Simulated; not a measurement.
# ZnGeAs2 (R3m): scan of the energy under strain

Wanted for ZnGeAs2 (R3m): a scan of the energy under strain.

All numbers are computed with an electronic-structure code, driven from Python. Level of theory: DFT PBEsol, plane waves, PAW.

### Step 1. Starting point

Symmetry: R3m, No. 160, trigonal system. The conventional cell has a = 4.070 Å, b = 4.070 Å, c = 19.774 Å, α = 90.00°, β = 90.00°, γ = 120.00°. Zn (site symmetry 3m) has 4 As at 2.42 to 2.56 Å as nearest neighbours. Ge (site symmetry 3m) has 4 As at 2.42 to 2.57 Å as nearest neighbours. As (site symmetry 3m) has 1 Ge at 2.42 Å and 3 Zn at 2.42 Å as nearest neighbours. As (site symmetry 3m) has 1 Zn at 2.56 Å and 3 Ge at 2.57 Å as nearest neighbours.

The script holds or builds the structure itself.

### Step 2. The code

strain_zngeas2.py reads:

```python
'''Energy of ZnGeAs2 under tetragonal strain, ions carried with the cell.'''

import warnings

import dft
import matplotlib.pyplot as plt
import numpy as np

SETTINGS = {
    'xc': 'pbesol',
    'occupations': 'gaussian',
    'width_ev': 0.02,
    'kgrid': (6, 6, 6),
}

VECTORS = np.array([
    [2.035039, 1.17493, 6.591183],
    [-2.035039, 1.17493, 6.591183],
    [0.0, -2.349861, 6.591183],
])
SITES = [
    ('Zn', (0.508062, 0.508062, 0.508062)),
    ('Ge', (0.992882, 0.992882, 0.992882)),
    ('As', (0.870696, 0.870696, 0.870696)),
    ('As', (0.37836, 0.37836, 0.37836)),
]


def build(cell):
    crystal = dft.Crystal(lattice=dft.Lattice.of(cell))
    for symbol, position in SITES:
        crystal = crystal.atom(symbol, position)
    return crystal

warnings.simplefilter('ignore', dft.DeckWarning)

# clamped ions: the fractional positions stay as typed
values = np.linspace(-0.03, 0.03, 5)
energies = []
for d in values:
    strain = np.diag([d, d, (1 + d) ** -2 - 1])
    cell = VECTORS @ (np.eye(3) + strain)
    calc = (
        build(cell).calculation()
        .functional(SETTINGS['xc'])
        .basis(41 * dft.Ry)
        .occupations(SETTINGS['occupations'], width=SETTINGS['width_ev'])
        .kpoints(*SETTINGS['kgrid'])
    )
    data = calc.run().report
    energies.append(data['free_energy_ev'] / len(SITES))
    print(f'd = {d:+.4f}  F = {energies[-1]:.5f} eV/atom')
energies = np.array(energies)

for value, e in zip(values, energies):
    print(f'strain {value:7.3f}   E - Emin = {1000 * (e - energies.min()):9.3f} meV/atom')
plt.figure(figsize=(4.5, 3))
plt.plot(values, 1000 * (energies - energies.min()), 'o-')
plt.xlabel('strain')
plt.ylabel('meV/atom')
plt.tight_layout()
plt.savefig('strain.png', dpi=100)
curvature = 2 * np.polyfit(values, energies, 3)[1]
volume = abs(np.linalg.det(VECTORS)) / len(SITES)
print(f'd2E/dd2 over the volume: {curvature / volume * 160.21766:.1f} GPa')
```

### Step 3. The input behind the calls

The package turns the script's settings into the engine's input (first run):

```yaml
crystal:
  lattice:
    - [1.9739878299999998, 1.1396821, 7.005189711977894]
    - [-1.9739878299999998, 1.1396821, 7.005189711977894]
    - [0.0, -2.27936517, 7.005189711977894]
  atoms:
    - { symbol: Zn, position: [0.508062, 0.508062, 0.508062] }
    - { symbol: Ge, position: [0.992882, 0.992882, 0.992882] }
    - { symbol: As, position: [0.870696, 0.870696, 0.870696] }
    - { symbol: As, position: [0.37836, 0.37836, 0.37836] }
basis:
  ecutwfc: 557.833418042754
kpoints:
  mp_grid:
    grid: [6, 6, 6]
hamiltonian:
  xc: pbesol
scf:
  occupations:
    method: gaussian
    width: 0.02
```

### Step 4. Running it

On the command line:

```
> python strain_zngeas2.py
```

Standard output:

```text
d = -0.0300  F = -4290.12993 eV/atom
d = -0.0150  F = -4290.16302 eV/atom
d = +0.0000  F = -4290.17318 eV/atom
d = +0.0150  F = -4290.16010 eV/atom
d = +0.0300  F = -4290.12151 eV/atom
strain  -0.030   E - Emin =    43.254 meV/atom
strain  -0.015   E - Emin =    10.163 meV/atom
strain   0.000   E - Emin =     0.000 meV/atom
strain   0.015   E - Emin =    13.081 meV/atom
strain   0.030   E - Emin =    51.671 meV/atom
d2E/dd2 over the volume: 716.9 GPa
```

It took 55 s on 1 thread of Arm Neoverse V2, shared host; peak memory 0.53 GiB.

### Step 5. Inputs of later runs

The engine's inputs for some of the other runs:

Run 2, against run 1:

```diff
@@ -3,3 +3,3 @@
-    - [1.9739878299999998, 1.1396821, 7.005189711977894]
-    - [-1.9739878299999998, 1.1396821, 7.005189711977894]
-    - [0.0, -2.27936517, 7.005189711977894]
+    - [2.004513415, 1.15730605, 6.793458218454482]
+    - [-2.004513415, 1.15730605, 6.793458218454482]
+    - [0.0, -2.314613085, 6.793458218454482]
```

Run 3, against run 1:

```diff
@@ -3,3 +3,3 @@
-    - [1.9739878299999998, 1.1396821, 7.005189711977894]
-    - [-1.9739878299999998, 1.1396821, 7.005189711977894]
-    - [0.0, -2.27936517, 7.005189711977894]
+    - [2.035039, 1.17493, 6.591183]
+    - [-2.035039, 1.17493, 6.591183]
+    - [0.0, -2.349861, 6.591183]
```

Run 5, against run 1:

```diff
@@ -3,3 +3,3 @@
-    - [1.9739878299999998, 1.1396821, 7.005189711977894]
-    - [-1.9739878299999998, 1.1396821, 7.005189711977894]
-    - [0.0, -2.27936517, 7.005189711977894]
+    - [2.09609017, 1.2101779000000001, 6.212822132151946]
+    - [-2.09609017, 1.2101779000000001, 6.212822132151946]
+    - [0.0, -2.4203568300000002, 6.212822132151946]
```

### Step 6. The runs side by side

From the records of these 5 runs:

```csv
run,strain,energy from run 3 (meV/atom),SCF cycles,CPU time (s)
1,-0.030,43.25,10,12
2,-0.015,10.16,8,11
3,0.000,0.00,8,11
4,0.015,13.08,8,11
5,0.030,51.67,8,8.2
```

Energies are free energies F = E - TS of the smeared occupations. 

### Step 7. Results

```
                  quantity           value
curvature under the strain       716.9 GPa
             runs compared               5
           range of energy  51.67 meV/atom
      lowest point, strain           0.000
```

**Reading.** Against the unstrained cell the energy per atom changes by +43.25 meV at one end of the scan and +51.67 meV at the other, and its second derivative over the volume is 716.9 GPa. Reading the output:
- For a metal this k-point mesh is coarse: on a finer one energies can move by several to tens of meV an atom and pressures by half a GPa or more, differences at one mesh by less.
- The curvature belongs to this strain pattern and to the cell's stress; it equals a single elastic constant only for simple patterns.
- In a metal a curvature from energy changes of a few meV or less hangs on mesh and smearing, in size and even in sign.
- The structure comes from a database of computed cells and needn't be a stable or known phase.
- The ions keep their fractional positions (clamped ions).
